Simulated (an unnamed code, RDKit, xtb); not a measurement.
# C3H10OSeSi: which of the isomers drawn lies lowest?, part 2 of 2

A sample of isomers of C3H10OSeSi is drawn. Aim: find which of them has the lowest free energy at 298.15 K, then its properties. The sample is small against all isomers, and the most stable one of this formula need not be in it.

xtb, the unnamed code and PySCF; isolated molecules. Earlier steps stand in the parts before.

### 10 c390c at MP2/def2-TZVPP

input.yaml reads:

```yaml
basis:
  gaussian:
    orbitals: def2-TZVPP
crystal:
  periodic: [false, false, false]
  atoms:
    - {symbol: C, position_ang: [0.332616, 1.908422, -0.628465]}
    - {symbol: C, position_ang: [0.578679, 0.805345, 0.382730]}
    - {symbol: C, position_ang: [2.013460, 0.309049, 0.380187]}
    - {symbol: O, position_ang: [-2.434290, -0.527079, 1.692848]}
    - {symbol: Se, position_ang: [0.139322, 1.415937, 2.230755]}
    - {symbol: Si, position_ang: [-2.093741, 1.058788, 2.083356]}
    - {symbol: H, position_ang: [0.558654, 1.544994, -1.645312]}
    - {symbol: H, position_ang: [-0.712564, 2.249150, -0.617363]}
    - {symbol: H, position_ang: [0.974887, 2.779277, -0.426117]}
    - {symbol: H, position_ang: [-0.102105, -0.039676, 0.196221]}
    - {symbol: H, position_ang: [2.280700, -0.058399, -0.624275]}
    - {symbol: H, position_ang: [2.162122, -0.511026, 1.097115]}
    - {symbol: H, position_ang: [2.715181, 1.118648, 0.636802]}
    - {symbol: H, position_ang: [-2.735134, 1.842496, 0.993881]}
    - {symbol: H, position_ang: [-2.628886, 1.468548, 3.416537]}
    - {symbol: H, position_ang: [-2.012972, -1.186948, 2.253427]}
correlation:
  method: mp2
  frozen_orbitals: {Se: 9, C: 1, Si: 5, O: 1, H: 0}
```

On the command line:

```sh
$ dft run input.yaml --threads 4 --pin off --max-ram 7830MiB --events-out events.jsonl --progress --plain --runs-dir runs
```

Log:

```text
Warning: RAYON_NUM_THREADS=4 ignored (pool sized by the plan → 4); use --threads N
Functional definition: HF
  name "HF"
  exchange = exact_x
  correlation = 0
2102 factors; integrals over basis functions are off by at most 1.0e-3 eV
mean field evaluation 1: about -78451.0565 eV, gradient 4.7e1 eV
mean field evaluation 2: about -78451.4147 eV, gradient 4.7e1 eV
mean field evaluation 4: about -78456.6417 eV, gradient 5.3e0 eV
mean field evaluation 8: about -78456.7413 eV, gradient 2.9e-1 eV
mean field evaluation 16: about -78456.7418 eV, gradient 2.2e-6 eV
mean field -78456.74175012 eV, -2883.2320794273 hartree, gradient 2.2e-6 eV, S^2 0.000000; 0 other end points of the search recorded, 0 dependent functions left out
18 core orbitals not correlated: weight in the atoms' cores, before any rotation towards them, 1.000 or more for the frozen orbitals, at most 0.000 for the correlated occupied ones
reference -78456.74175012 eV, -2883.2320794273 hartree; 24, 24 occupied and 312, 312 virtual orbitals, 2102 factors
second order -31.95363988 eV of doubles, -0.00000000 eV of singles
Total energy: -78488.69539000 eV, -2884.4063540339 hartree
```

Wall time 11 s (4 threads of Arm Neoverse V1, shared host); peak memory 1.3 GiB.

### 11 c135a at CCSD(T)/def2-SVP

input.yaml reads:

```yaml
crystal:
  periodic: [false, false, false]
  atoms:
    - symbol: C
      position_ang: [0.139062, 2.063462, -0.501690]
    - symbol: C
      position_ang: [0.515235, 0.916222, 0.418917]
    - symbol: C
      position_ang: [1.529502, -0.024238, -0.198053]
    - symbol: O
      position_ang: [-0.629214, 0.143770, 0.754103]
    - symbol: Se
      position_ang: [-1.203296, 1.551060, 3.679362]
    - symbol: Si
      position_ang: [-1.894335, 0.592691, 1.723341]
    - symbol: H
      position_ang: [-0.325681, 1.678748, -1.422910]
    - symbol: H
      position_ang: [-0.573271, 2.748668, -0.016502]
    - symbol: H
      position_ang: [1.028951, 2.648496, -0.778022]
    - symbol: H
      position_ang: [0.936660, 1.337367, 1.352499]
    - symbol: H
      position_ang: [1.129305, -0.460798, -1.126137]
    - symbol: H
      position_ang: [1.759109, -0.846067, 0.495070]
    - symbol: H
      position_ang: [2.463304, 0.507197, -0.434213]
    - symbol: H
      position_ang: [-2.660284, -0.656441, 1.965266]
    - symbol: H
      position_ang: [-2.761528, 1.648081, 1.120429]
    - symbol: H
      position_ang: [-0.544511, 0.318693, 4.141441]
basis:
  gaussian:
    orbitals: def2-SVP
correlation:
  method: ccsd_t
  frozen_orbitals: {Se: 9, C: 1, Si: 5, O: 1, H: 0}
```

On the command line:

```sh
$ dft run input.yaml --threads 4 --pin off --max-ram 7830MiB --events-out events.jsonl --progress --plain --runs-dir runs
```

Log, shortened:

```text
Warning: RAYON_NUM_THREADS=4 ignored (pool sized by the plan → 4); use --threads N
Functional definition: HF
  name "HF"
[...]
1559 factors; integrals over basis functions are off by at most 1.2e-3 eV
[...]
mean field -78439.60017880 eV, -2882.6021383004 hartree, gradient 6.3e-6 eV, S^2 0.000000; 0 other end points of the search recorded, 0 dependent functions left out
18 core orbitals not correlated: weight in the atoms' cores, before any rotation towards them, 1.000 or more for the frozen orbitals, at most 0.000 for the correlated occupied ones
reference -78439.60017880 eV, -2882.6021383004 hartree; 24, 24 occupied and 114, 114 virtual orbitals, 1559 factors
second order -25.91802857 eV of doubles, -0.00000000 eV of singles
cycle   1  -26.87996603 eV  change   -9.6e-1 eV  update   1.1e-1
[...]
cycle   8  -27.71771458 eV  change    2.0e-5 eV  update   5.2e-5
perturbative correction -0.76695786 eV, -0.0281851816 hartree
Total energy: -78468.08485125 eV, -2883.6489307052 hartree
```

Run time: 43 s. Hardware: 4 threads of Arm Neoverse V1, shared host; peak memory 1.5 GiB.

### 12 Free energies and the winner

Energies in kcal/mol from c390c; G adds the thermal terms to the CCSD(T)/def2-SVP + MP2/def2-TZVPP - MP2/def2-SVP energy. The columns left of the relaxed level are at the tight-binding geometries.

```csv
label,SMILES,spin,GFN2-xTB,HF/STO-3G,r2SCAN-D4/def2-SVP,PBE0-D3(BJ)/def2-SVP,HF/def2-SVP,MP2/def2-SVP,CCSD(T)/def2-SVP + MP2/def2-TZVPP - MP2/def2-SVP,G,share at equilibrium,T1
c390c,CC(C)[Se][SiH2]O,singlet,0.0,0.0,0.0,0.0,0.0,0.0,0.0,0.0,100.0 %,0.009
c135a,CC(C)O[SiH2][SeH],singlet,-5.8,-3.3,3.4,2.9,-1.2,4.0,6.9,5.2,< 0.1 %,0.009
c348b,CC[Se][SiH2]OC,singlet,5.0,-1.8,11.4,11.1,8.9,13.6,14.0,13.8,< 0.1 %,0.010
```

Lowest found: c390c, `CC(C)[Se][SiH2]O`, a singlet. Bond lengths: C1–C2 1.517 Å, C2–C3 1.518 Å, C2–Se5 1.995 Å, O4–Si6 1.668 Å, Se5–Si6 2.266 Å, C1–H7 1.103 Å, C1–H8 1.099 Å, C1–H9 1.101 Å, C2–H10 1.101 Å, C3–H11 1.102 Å, C3–H12 1.099 Å, C3–H13 1.102 Å, Si6–H14 1.487 Å, Si6–H15 1.494 Å, O4–H16 0.963 Å. Some angles: C1–C2–C3 113.0°, C1–C2–Se5 111.1°, C3–C2–Se5 108.0°, C2–Se5–Si6 96.2°, O4–Si6–Se5 111.5°, C1–C2–H10 110.2°, C3–C2–H10 109.5°, Se5–C2–H10 104.8°, C2–C1–H7 110.0°, C2–C1–H8 111.9°.

```xyz
16

C     0.3326    1.9084   -0.6285
C     0.5787    0.8053    0.3827
C     2.0135    0.3090    0.3802
O    -2.4343   -0.5271    1.6928
Se    0.1393    1.4159    2.2308
Si   -2.0937    1.0588    2.0834
H     0.5587    1.5450   -1.6453
H    -0.7126    2.2492   -0.6174
H     0.9749    2.7793   -0.4261
H    -0.1021   -0.0397    0.1962
H     2.2807   -0.0584   -0.6243
H     2.1621   -0.5110    1.0971
H     2.7152    1.1186    0.6368
H    -2.7351    1.8425    0.9939
H    -2.6289    1.4685    3.4165
H    -2.0130   -1.1869    2.2534
```

### 13 Outcome

What follows sums up all 2 parts.

| quantity | value |
| --- | --- |
| lowest structure found | CC(C)[Se][SiH2]O, singlet |
| next finalist | CC(C)O[SiH2][SeH], singlet, 5.2 kcal/mol higher in G |
| share at equilibrium, among the finalists | 100.0 % |
| funnel | 18 starts, 18 minima at GFN2-xTB, 8 screening runs, 3 relaxed, 3 ranked |

In words: The search ends on `CC(C)[Se][SiH2]O`. Among the finalists first place is clear (5.2 kcal/mol); structures outside the list aren't covered. r2SCAN-D4/def2-SVP, PBE0-D3(BJ)/def2-SVP and MP2/def2-SVP already put its bonding pattern lowest among the structures in one piece; GFN2-xTB favours the singlet CC(C)O[SiH2][SeH] (c135b, not a finalist); HF/STO-3G and HF/def2-SVP favour the singlet CC(C)O[SiH2][SeH]. 4 minima inside the window were never screened. The search is not exhaustive (a finite list of starts, one conformer a finalist), so a lower isomer can't be ruled out. Only 5 drawn patterns were tried, so whole families of isomers are missing, and the result ranks this sample alone. The lowest isomer need not be the one that is made and kept in a bottle, which depends on barriers.
